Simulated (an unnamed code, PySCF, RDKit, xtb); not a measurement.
**Which structure has the formula MgNSeS+?**

Given the formula MgNSeS+ (charge +1) and nothing else, which arrangement of the atoms is the most stable in the gas at 600 K, and what are its properties?

Plan: many cheap relaxations first (GFN2-xTB), then density-functional screening, relaxation at PBE0-D3(BJ)/def2-SVP, vibrations and a final energy. The numbers are computed, not measured.

7 further runs of the same task are left out: 7 set aside as unsound or not needed.

## Step 1: Candidates

All bonding patterns within simple valence rules are listed by program: one Lewis structure each, at most two rings and one unusual centre or charged pair. O–O, O–halogen and N–halogen bonds and N–N–N chains are not drawn. That gives 14 candidates, of which 1 could not be built in three dimensions.

| label | SMILES | spin |
| --- | --- | --- |
| c027 | N1=[Se+][Mg][S]1 | singlet |
| c036 | S=[N+]1[Mg][Se]1 | singlet |
| c053 | N#[S]1=[Se+][Mg]1 | singlet |
| c092 | N1=[S@@]2[Mg][Se@+]12 | singlet |
| c322 | [S]1[N+]2=[Se+][Mg-]12 | singlet |
| c327 | [Mg]1[n]2[se][s@@+]21 | singlet |
| c496 | [Mg]1[n]2s[se@@+]21 | singlet |
| c546 | [Mg]1[n]2[se][s@+]21 | singlet |
| c553 | [Se]=[N+]1[Mg][S]1 | singlet |
| c713 | [N]1=[S+][Se][Mg]1 | singlet |
| c821 | [Mg]1[n]2s[se@+]21 | singlet |
| c873 | [N]1=[Se+][S][Mg]1 | singlet |
| c998 | N#[Se]1=[S+][Mg]1 | singlet |

Candidates are built by distance geometry, with a force field where one applies, in up to four conformers (letters a to d). 16 starts with atoms placed at random are added, to find patterns that the rules miss.

## Step 2: First filter: tight binding

All 29 starts are relaxed the same way. One of them, c799 (atoms placed at random), in full:

start.xyz reads:

```xyz
4
c799
Mg     0.180390     0.326440    -1.706470
N      0.356180    -0.413340     0.086380
S     -1.322970     1.075220     0.302330
Se     0.824560     0.899580     1.361370
```

Command:

```sh
$ xtb start.xyz --gfn 2 --opt --chrg 1
```

The log of the run (excerpt; [...] marks lines left out):

```text
* xtb version 6.7.1
[...]
          :  # basis functions                  34          :
[...]
          :  # electrons                        18          :
[...]
          :  Hamiltonian                  GFN2-xTB          :
[...]
          :  net charge                          1          :
          :  unpaired electrons                  0          :
[...]
   *** convergence criteria satisfied after 22 iterations ***
[...]
   *** GEOMETRY OPTIMIZATION CONVERGED AFTER 9 ITERATIONS ***
[...]
   *** convergence criteria satisfied after 3 iterations ***
[...]
         ::                     SUMMARY                     ::
         :::::::::::::::::::::::::::::::::::::::::::::::::::::
         :: total energy              -9.399150094583 Eh    ::
         :: gradient norm              0.000699347217 Eh/a0 ::
         :: HOMO-LUMO gap              0.518919778037 eV    ::
         ::.................................................::
         :: SCC energy                -9.417292792697 Eh    ::
         :: -> isotropic ES            0.133233715725 Eh    ::
         :: -> anisotropic ES          0.002653946686 Eh    ::
         :: -> anisotropic XC          0.008719632074 Eh    ::
         :: -> dispersion             -0.003595131484 Eh    ::
         :: repulsion energy           0.018142698115 Eh    ::
         :: add. restraining           0.000000000000 Eh    ::
         :: total charge               1.000000000908 e     ::
         :::::::::::::::::::::::::::::::::::::::::::::::::::::
[...]
         9        1.9999           -0.5633349             -15.3291 (HOMO)
        10        0.0001           -0.5442649             -14.8102 (LUMO)
[...]
     #   Z          covCN         q      C6AA      α(0)
     1  12 Mg       1.515     0.545   113.463    25.701
     2   7 N        2.552    -0.286    27.413     7.776
     3  16 S        2.524     0.178   133.999    19.483
     4  34 Se       2.009     0.563   217.802    25.716
[...]
     #   Z sym  total        # sym  WBO       # sym  WBO       # sym  WBO
 ---------------------------------------------------------------------------
     1  12 Mg   1.637 --     2 N    0.790     4 Se   0.572     3 S    0.275
     2   7 N    3.215 --     4 Se   1.370     3 S    1.055     1 Mg   0.790
     3  16 S    2.452 --     4 Se   1.122     2 N    1.055     1 Mg   0.275
     4  34 Se   3.064 --     2 N    1.370     3 S    1.122     1 Mg   0.572
 ---------------------------------------------------------------------------
[...]
molecular dipole:
                 x           y           z       tot (Debye)
 q only:        0.471       1.562      -0.364
   full:        0.583       1.621      -0.834       4.864
molecular quadrupole (traceless):
[...]
          | TOTAL ENERGY               -9.399150094583 Eh   |
          | GRADIENT NORM               0.000699347217 Eh/α |
          | HOMO-LUMO GAP               0.518919778037 eV   |
           -------------------------------------------------
[...]
```

## Step 3: What the search left


| label | start | SMILES after | spin | energy (kcal/mol) | note |
| --- | --- | --- | --- | --- | --- |
| c633 | random and drawn | N1=[Se+][Mg][S]1 | singlet | 0.0 |  |
| c821a | drawn and random | [N]1[Mg][Se][S]1 ‡ | singlet | 4.6 | bonds changed |
| c553a | drawn | [Mg][S][N][Se] ‡ | singlet | 11.2 | bonds changed |
| c161 | random | [Mg][Se][N][S] ‡ | singlet | 13.1 |  |
| c288 | random | [Mg][Se].[N][S] ‡ | singlet | 16.1 | loosely bound |
| c036a | drawn | [Mg][Se].[N][S] ‡ | singlet | 16.1 | loosely bound |
| c381 | random and drawn | [N]1[Mg][S][Se]1 ‡ | singlet | 19.5 |  |
| c677 | random | [Mg]1[N]2[S][Se]12 ‡ | singlet | 22.7 |  |
| c546a | drawn | [Se]=[N+]1[Mg][S]1 | singlet | 23.9 | bonds changed |
| c053a | drawn | [N][S][Se][Mg] ‡ | singlet | 25.0 | bonds changed |
| c204 | random and drawn | N1=[S@@]2[Mg][Se@+]12 | singlet | 26.7 |  |
| c799 | random | [Mg]1[N]2[Se][S]12 ‡ | singlet | 29.6 |  |
| c998a | drawn | [N][Se][S][Mg] ‡ | singlet | 42.9 | bonds changed |

‡ marks the bonded skeleton alone, with all bonds drawn single: no Lewis structure was assigned that passes a check against the bond lengths.

## Step 4: Single points on the low minima

A choice of the minima (the low ones first, few conformers of a pattern, up to a cap) and the lowest that fell apart get a single point at r2SCAN-D4/def2-SVP on the tight-binding geometry, and one at HF/STO-3G for comparison. The lowest singlets are also tried as triplets at the same geometry (label ending in t). Within 40 kcal/mol but not screened, among others: c036a. The first, c633:

input.yaml reads:

```yaml
crystal:
  periodic: [false, false, false]
  atoms:
    - {symbol: Mg, position_ang: [-0.877107, 0.631362, 0.362467]}
    - {symbol: N, position_ang: [1.380125, -0.423876, -0.466605]}
    - {symbol: S, position_ang: [1.187425, -0.572537, 1.060463]}
    - {symbol: Se, position_ang: [0.546706, 0.224011, -1.757514]}
basis:
  gaussian:
    orbitals: def2-SVP
total_charge: 1
magnetization:
  spin_polarized: false
hamiltonian:
  xc: r2scan
  dispersion: d4
scf:
  lower_state_search: off
```

Command:

```sh
$ dft run input.yaml --threads 1 --pin off --max-ram 2610MiB --events-out events.jsonl --progress --plain --runs-dir runs
```

The log of the run (excerpt; [...] marks lines left out):

```text
Warning: RAYON_NUM_THREADS=1 ignored (pool sized by the plan → 1); use --threads N
Functional definition: r2SCAN
  name "r2SCAN"
[...]
902 factors; their error is unknown
[...]
mean field -83094.84543781 eV, -3053.6792461302 hartree, gradient 5.3e-6 eV, S^2 0.000000; 0 other end points of the search recorded, 0 dependent functions left out
reference -83094.84544889 eV, -3053.6792465376 hartree; 34, 34 occupied and 48, 48 virtual orbitals, 902 factors
Total energy: -83094.87197577 eV, -3053.6802213824 hartree
Checks for a lower state left out: stability, starts, cluster_reference, orbital_swaps, neighbouring_geometries, increment
```

Wall time 6.3 s (1 thread of AMD EPYC (Zen 3), shared host).

Relative energies in kcal/mol, each column from its lowest structure that stays in one piece:

| label | SMILES | spin | GFN2-xTB | HF/STO-3G | r2SCAN-D4/def2-SVP |
| --- | --- | --- | --- | --- | --- |
| c821a | [N]1[Mg][Se][S]1 ‡ | singlet | 4.6 | 0.0 | 0.0 |
| c633 | N1=[Se+][Mg][S]1 | singlet | 0.0 | 14.7 | 3.7 |
| c381 | [N]1[Mg][S][Se]1 ‡ | singlet | 19.5 | 22.9 | 4.9 |
| c546a | [Se]=[N+]1[Mg][S]1 | singlet | 23.9 | 45.4 | 23.2 |
| c053a | [N][S][Se][Mg] ‡ | singlet | 25.0 | 58.7 | 28.3 |
| c288 | [Mg][Se].[N][S] ‡ | singlet | 16.1 | 38.8 | 28.8 |
| c553a | [Mg][S][N][Se] ‡ | singlet | 11.2 | 62.3 | 28.9 |
| c821at | [N]1[Mg][Se][S]1 ‡ | triplet | – | – | 30.6 |
| c161 | [Mg][Se][N][S] ‡ | singlet | 13.1 | 49.6 | 30.8 |
| c633t | N1=[Se+][Mg][S]1 | triplet | – | – | 30.8 |
| c381t | [N]1[Mg][S][Se]1 ‡ | triplet | – | – | 36.4 |
| c677 | [Mg]1[N]2[S][Se]12 ‡ | singlet | 22.7 | 44.1 | 39.8 |
| c799 | [Mg]1[N]2[Se][S]12 ‡ | singlet | 29.6 | 49.9 | 45.0 |
| c204 | N1=[S@@]2[Mg][Se@+]12 | singlet | 26.7 | 91.6 | 51.1 |

‡ marks the bonded skeleton alone, with all bonds drawn single: no Lewis structure was assigned that passes a check against the bond lengths.

Measured from c821a, GFN2-xTB misplaces c204 by 29 kcal/mol against r2SCAN-D4/def2-SVP, so minima dropped on its energies alone could hide the lowest isomer.

## Step 5: Refinement at PBE0-D3(BJ)/def2-SVP

3 candidates are relaxed at PBE0-D3(BJ)/def2-SVP (chosen among the lowest in one piece). The first, c821a:

input.yaml reads:

```yaml
crystal:
  periodic: [false, false, false]
  atoms:
    - {symbol: Mg, position_ang: [-1.036230, 0.657907, 1.652557]}
    - {symbol: N, position_ang: [-0.618960, -0.228732, 3.438617]}
    - {symbol: S, position_ang: [-0.537476, -1.648411, 3.068899]}
    - {symbol: Se, position_ang: [-0.936581, -1.658955, 0.864211]}
basis:
  gaussian: {orbitals: def2-SVP}
total_charge: 1
hamiltonian: {xc: {name: PBE0}, dispersion: d3bj}
scf: {lower_state_search: off}
relax: {f_tol: 0.003}
```

Command:

```sh
$ dft run input.yaml --threads 1 --pin off --max-ram 2610MiB --events-out events.jsonl --progress --plain --runs-dir runs
```

The log of the run (excerpt; [...] marks lines left out):

```text
Warning: RAYON_NUM_THREADS=1 ignored (pool sized by the plan → 1); use --threads N
[...]
Functional definition: PBE0
  name "PBE0"
[...]
810 factors; integrals over basis functions are off by at most 2.7e-4 eV
[...]
mean field -83081.08444636 eV, -3053.1735390220 hartree, gradient 6.2e-6 eV, S^2 0.000000; 0 other end points of the search recorded, 0 dependent functions left out
[...]
reference -83081.08448117 eV, -3053.1735403012 hartree; 34, 34 occupied and 48, 48 virtual orbitals, 810 factors
relax step   1: F+E_penalty+E_count = -83081.22123142 eV  Δ(F+E_penalty+E_count) = +0.000e0 eV  max|allowed force component| = 2.388e0 eV/Å  Δτ_max = 0.0000 Å  (17 SCF iters, accepted)
[...]
relax step   6: F+E_penalty+E_count = -83081.38085286 eV  Δ(F+E_penalty+E_count) = -4.866e-4 eV  max|allowed force component| = 6.283e-3 eV/Å  Δτ_max = 0.0048 Å  (17 SCF iters, accepted)
[...]
relax step   7: F+E_penalty+E_count = -83081.38085409 eV  Δ(F+E_penalty+E_count) = -1.230e-6 eV  max|allowed force component| = 7.331e-4 eV/Å  Δτ_max = 0.0002 Å  (14 SCF iters, accepted)
Total energy: -83081.38088927 eV, -3053.1844330981 hartree
Atom 0 at    -1.033139     0.661172     1.671377 Å, force     0.000238    -0.000443     0.000560 eV/Å
Atom 1 at    -0.610099    -0.193106     3.508127 Å, force    -0.000253    -0.000275    -0.000733 eV/Å
Atom 2 at    -0.548161    -1.628413     3.021448 Å, force     0.000107     0.000610     0.000131 eV/Å
Atom 3 at    -0.937848    -1.717844     0.823332 Å, force    -0.000092     0.000108     0.000042 eV/Å
Dipole moment:    -0.201517     1.569752    -0.203869 e Å
Checks for a lower state left out: stability, starts, cluster_reference, orbital_swaps, neighbouring_geometries, increment
```

It took 41 s on 1 thread of AMD EPYC (Zen 3), shared host.

Energy change by step (eV): 0.0000, -0.1089, -0.1560, -0.1588, -0.1591, -0.1596, -0.1596.

After the run. Bond lengths: Mg1–N2 2.069 Å, N2–S3 1.517 Å, Mg1–Se4 2.527 Å, S3–Se4 2.234 Å. Angles: Mg1–N2–S3 96.6°, N2–Mg1–Se4 84.3°, N2–S3–Se4 110.3°, Mg1–Se4–S3 68.8°.

## Step 6: After refinement

| label | spin | r2SCAN-D4/def2-SVP (kcal/mol) | PBE0-D3(BJ)/def2-SVP, relaxed (kcal/mol) | time |
| --- | --- | --- | --- | --- |
| c821a | singlet | 0.0 | 0.0 | 41 s |
| c633 | singlet | 3.7 | 2.0 | 41 s |
| c381 | singlet | 4.9 | 5.0 | 42 s |

c821a: Bond lengths: Mg1–N2 2.069 Å, N2–S3 1.517 Å, Mg1–Se4 2.527 Å, S3–Se4 2.234 Å. Angles: Mg1–N2–S3 96.6°, N2–Mg1–Se4 84.3°, N2–S3–Se4 110.3°, Mg1–Se4–S3 68.8°.

c633: Bond lengths: Mg1–S3 2.509 Å, N2–S3 1.591 Å, Mg1–Se4 2.591 Å, N2–Se4 1.749 Å. Angles: Mg1–S3–N2 81.0°, S3–Mg1–Se4 72.9°, S3–N2–Se4 130.1°, Mg1–Se4–N2 76.0°.

c381: Bond lengths: Mg1–N2 2.056 Å, Mg1–S3 2.424 Å, Mg1–Se4 2.750 Å, N2–Se4 1.661 Å, S3–Se4 2.195 Å. Angles: Mg1–N2–Se4 94.8°, N2–Mg1–S3 86.7°, N2–Mg1–Se4 37.0°, S3–Mg1–Se4 49.7°, Mg1–S3–Se4 72.9°, Mg1–Se4–N2 48.2°, Mg1–Se4–S3 57.4°, N2–Se4–S3 105.6°.

## Step 7: Are they minima? Harmonic frequencies

The lowest few in one piece go on as finalists. Harmonic vibrations at PBE0-D3(BJ)/def2-SVP test each finalist and give the zero-point energy and the thermal terms. The first, c821a:

input.yaml reads:

```yaml
crystal:
  periodic: [false, false, false]
  atoms:
    - {symbol: Mg, position_ang: [-1.033139, 0.661172, 1.671377]}
    - {symbol: "N", position_ang: [-0.610099, -0.193106, 3.508127]}
    - {symbol: S, position_ang: [-0.548161, -1.628413, 3.021448]}
    - {symbol: Se, position_ang: [-0.937848, -1.717844, 0.823332]}
basis:
  gaussian:
    orbitals: def2-SVP
total_charge: 1
hamiltonian:
  xc: pbe0
  dispersion: d3bj
scf:
  lower_state_search: "off"
phonons: {}
```

Command:

```sh
$ dft run input.yaml --threads 1 --pin off --max-ram 2610MiB --events-out events.jsonl --progress --plain --runs-dir runs
```

The log of the run (excerpt; [...] marks lines left out):

```text
Warning: RAYON_NUM_THREADS=1 ignored (pool sized by the plan → 1); use --threads N
Functional definition: PBE0
  name "PBE0"
[...]
811 factors; integrals over basis functions are off by at most 2.7e-4 eV
[...]
mean field -83081.24472665 eV, -3053.1794292140 hartree, gradient 5.2e-6 eV, S^2 0.000000; 0 other end points of the search recorded, 0 dependent functions left out
[...]
reference -83081.24476180 eV, -3053.1794305057 hartree; 34, 34 occupied and 48, 48 virtual orbitals, 811 factors
[...]
811 factors; integrals over basis functions are off by at most 2.7e-4 eV
mean field -83081.24472280 eV, -3053.1794290728 hartree, gradient 2.5e-6 eV, S^2 0.000000; 0 other end points of the search recorded, 0 dependent functions left out
[...]
reference -83081.24475795 eV, -3053.1794303645 hartree; 34, 34 occupied and 48, 48 virtual orbitals, 811 factors
[...]
811 factors; integrals over basis functions are off by at most 2.7e-4 eV
[...]
811 factors; integrals over basis functions are off by at most 2.7e-4 eV
[...]
mean field -83081.24470274 eV, -3053.1794283354 hartree, gradient 1.5e-6 eV, S^2 0.000000; 0 other end points of the search recorded, 0 dependent functions left out
[...]
reference -83081.24473788 eV, -3053.1794296267 hartree; 34, 34 occupied and 48, 48 virtual orbitals, 811 factors
Total energy: -83081.38089104 eV, -3053.1844331633 hartree
Atom 0 at    -1.033139     0.661172     1.671377 Å, force     0.000257    -0.000412     0.000679 eV/Å
Atom 1 at    -0.610099    -0.193106     3.508127 Å, force    -0.000254    -0.000262    -0.000724 eV/Å
Atom 2 at    -0.548161    -1.628413     3.021448 Å, force     0.000066     0.000710    -0.000047 eV/Å
Atom 3 at    -0.937848    -1.717844     0.823332 Å, force    -0.000068    -0.000035     0.000093 eV/Å
Dipole moment:    -0.201518     1.569752    -0.203868 e Å
Vibrations: 241.72 265.33 308.45 401.52 542.94 1161.56 cm⁻¹, zero-point energy 0.181111 eV
Checks for a lower state left out: stability, starts, cluster_reference, orbital_swaps, neighbouring_geometries, increment
```

It took 2.4 min on 1 thread of AMD EPYC (Zen 3), shared host.

## Step 8: Thermal terms of the finalists

At 600 K and 1 atm, ideal gas, rigid rotor and harmonic oscillator:

| label | SMILES | spin | point group | lowest mode (cm⁻¹) | zero-point (kcal/mol) | G − E (kcal/mol) |
| --- | --- | --- | --- | --- | --- | --- |
| c821a | [N]1[Mg][Se][S]1 ‡ | singlet | Cs | 242 | 4.2 | -38.8 |
| c633 | N1=[Se+][Mg][S]1 | singlet | Cs | 248 | 4.0 | -39.2 |
| c381 | [N]1[Mg][S][Se]1 ‡ | singlet | Cs | 221 | 3.9 | -38.9 |

‡ marks the bonded skeleton alone, with all bonds drawn single: no Lewis structure was assigned that passes a check against the bond lengths.

## Step 9: The final energy

Single points at CCSD(T)/def2-TZVPP on the refined geometries decide the order.

c821a, CCSD(T)/def2-TZVPP:

input.yaml, as its differences from that of step 7:

```diff
@@ -8,10 +8,5 @@
 basis:
-  gaussian:
-    orbitals: def2-SVP
+  gaussian: {orbitals: def2-TZVPP}
 total_charge: 1
-hamiltonian:
-  xc: pbe0
-  dispersion: d3bj
-scf:
-  lower_state_search: "off"
-phonons: {}
+magnetization: {spin_polarized: false, initial_magnetization: 0}
+correlation: {method: ccsd_t, frozen_orbitals: {Se: 9, Mg: 1, S: 5, "N": 1}}
```

Command:

```sh
$ dft run input.yaml --threads 1 --pin off --max-ram 2610MiB --events-out events.jsonl --progress --plain --runs-dir runs
```

The log of the run (excerpt; [...] marks lines left out):

```text
Warning: RAYON_NUM_THREADS=1 ignored (pool sized by the plan → 1); use --threads N
Functional definition: HF
  name "HF"
[...]
1051 factors; integrals over basis functions are off by at most 8.5e-4 eV
[...]
mean field -83027.74247382 eV, -3051.2132576878 hartree, gradient 1.7e-6 eV, S^2 0.000000; 2 other end points of the search recorded, 0 dependent functions left out; unrestricted orbitals would lower it
16 core orbitals not correlated: weight in the atoms' cores, before any rotation towards them, 1.000 or more for the frozen orbitals, at most 0.000 for the correlated occupied ones
reference -83027.74247382 eV, -3051.2132576878 hartree; 18, 18 occupied and 119, 119 virtual orbitals, 1051 factors
second order -22.32415324 eV of doubles, -0.00000000 eV of singles
cycle   1  -21.82476302 eV  change    5.0e-1 eV  update   1.5e-1
[...]
cycle  13  -22.70278907 eV  change    4.4e-6 eV  update   1.8e-5
perturbative correction -1.13124846 eV, -0.0415726143 hartree
Total energy: -83051.57651135 eV, -3052.0891424118 hartree
```

Run time: 3.9 min. Hardware: 1 thread of AMD EPYC (Zen 3), shared host; peak memory 1.1 GiB.

## Step 10: c633 at CCSD(T)/def2-TZVPP

input.yaml reads:

```yaml
crystal:
  periodic: [false, false, false]
  atoms:
    - {symbol: Mg, position_ang: [-0.907686, 0.645669, 0.365844]}
    - {symbol: "N", position_ang: [1.463870, -0.466224, -0.481567]}
    - {symbol: S, position_ang: [1.169778, -0.566089, 1.079208]}
    - {symbol: Se, position_ang: [0.511188, 0.245604, -1.764674]}
basis:
  gaussian:
    orbitals: def2-TZVPP
total_charge: 1
correlation:
  method: ccsd_t
  frozen_orbitals: {Se: 9, Mg: 1, S: 5, "N": 1}
```

Command:

```sh
$ dft run input.yaml --threads 1 --pin off --max-ram 2610MiB --events-out events.jsonl --progress --plain --runs-dir runs
```

The log of the run (excerpt; [...] marks lines left out):

```text
Warning: RAYON_NUM_THREADS=1 ignored (pool sized by the plan → 1); use --threads N
Functional definition: HF
  name "HF"
[...]
1048 factors; integrals over basis functions are off by at most 9.9e-4 eV
[...]
mean field -83027.12710176 eV, -3051.1906431815 hartree, gradient 2.0e-6 eV, S^2 0.000000; 2 other end points of the search recorded, 0 dependent functions left out; unrestricted orbitals would lower it
16 core orbitals not correlated: weight in the atoms' cores, before any rotation towards them, 1.000 or more for the frozen orbitals, at most 0.000 for the correlated occupied ones
reference -83027.12710176 eV, -3051.1906431815 hartree; 18, 18 occupied and 119, 119 virtual orbitals, 1048 factors
second order -22.44280553 eV of doubles, -0.00000000 eV of singles
cycle   1  -21.85660000 eV  change    5.9e-1 eV  update   1.7e-1
[...]
cycle  13  -22.78363308 eV  change    2.8e-5 eV  update   2.9e-5
perturbative correction -1.17541782 eV, -0.0431958083 hartree
Total energy: -83051.08615266 eV, -3052.0711220621 hartree
```

Wall time 4.2 min (1 thread of AMD EPYC (Zen 3), shared host); peak memory 1.1 GiB.

For c821a, c633, c381 the log finds that unrestricted Hartree-Fock orbitals lie lower, a sign to watch the closed-shell reference there.

## Step 11: Free energies and the winner

Energies in kcal/mol from c821a; G adds the thermal terms to the CCSD(T)/def2-TZVPP energy. The columns left of the relaxed level are at the tight-binding geometries.

| label | SMILES | spin | GFN2-xTB | HF/STO-3G | r2SCAN-D4/def2-SVP | PBE0-D3(BJ)/def2-SVP | HF/def2-TZVPP | MP2/def2-TZVPP | CCSD(T)/def2-TZVPP | G | share at equilibrium | T1 |
| --- | --- | --- | --- | --- | --- | --- | --- | --- | --- | --- | --- | --- |
| c821a | [N]1[Mg][Se][S]1 ‡ | singlet | 0.0 | 0.0 | 0.0 | 0.0 | 0.0 | 0.0 | 0.0 | 0.0 | 99.7 % | 0.027 |
| c381 | [N]1[Mg][S][Se]1 ‡ | singlet | 14.8 | 22.9 | 4.9 | 5.0 | 12.0 | 6.0 | 7.1 | 7.0 | 0.3 % | 0.026 |
| c633 | N1=[Se+][Mg][S]1 | singlet | -4.6 | 14.7 | 3.7 | 2.0 | 14.2 | 11.5 | 11.3 | 10.9 | < 0.1 % | 0.026 |

‡ marks the bonded skeleton alone, with all bonds drawn single: no Lewis structure was assigned that passes a check against the bond lengths.

Lowest found: c821a, `[N]1[Mg][Se][S]1` ‡, a singlet of point group Cs. Bond lengths: Mg1–N2 2.069 Å, N2–S3 1.517 Å, Mg1–Se4 2.527 Å, S3–Se4 2.234 Å. Angles: Mg1–N2–S3 96.6°, N2–Mg1–Se4 84.3°, N2–S3–Se4 110.3°, Mg1–Se4–S3 68.8°.

```xyz
4

Mg   -1.0331    0.6612    1.6714
N    -0.6101   -0.1931    3.5081
S    -0.5482   -1.6284    3.0214
Se   -0.9378   -1.7178    0.8233
```

‡ marks the bonded skeleton alone, with all bonds drawn single: no Lewis structure was assigned that passes a check against the bond lengths.

[end of part 1 of 2]
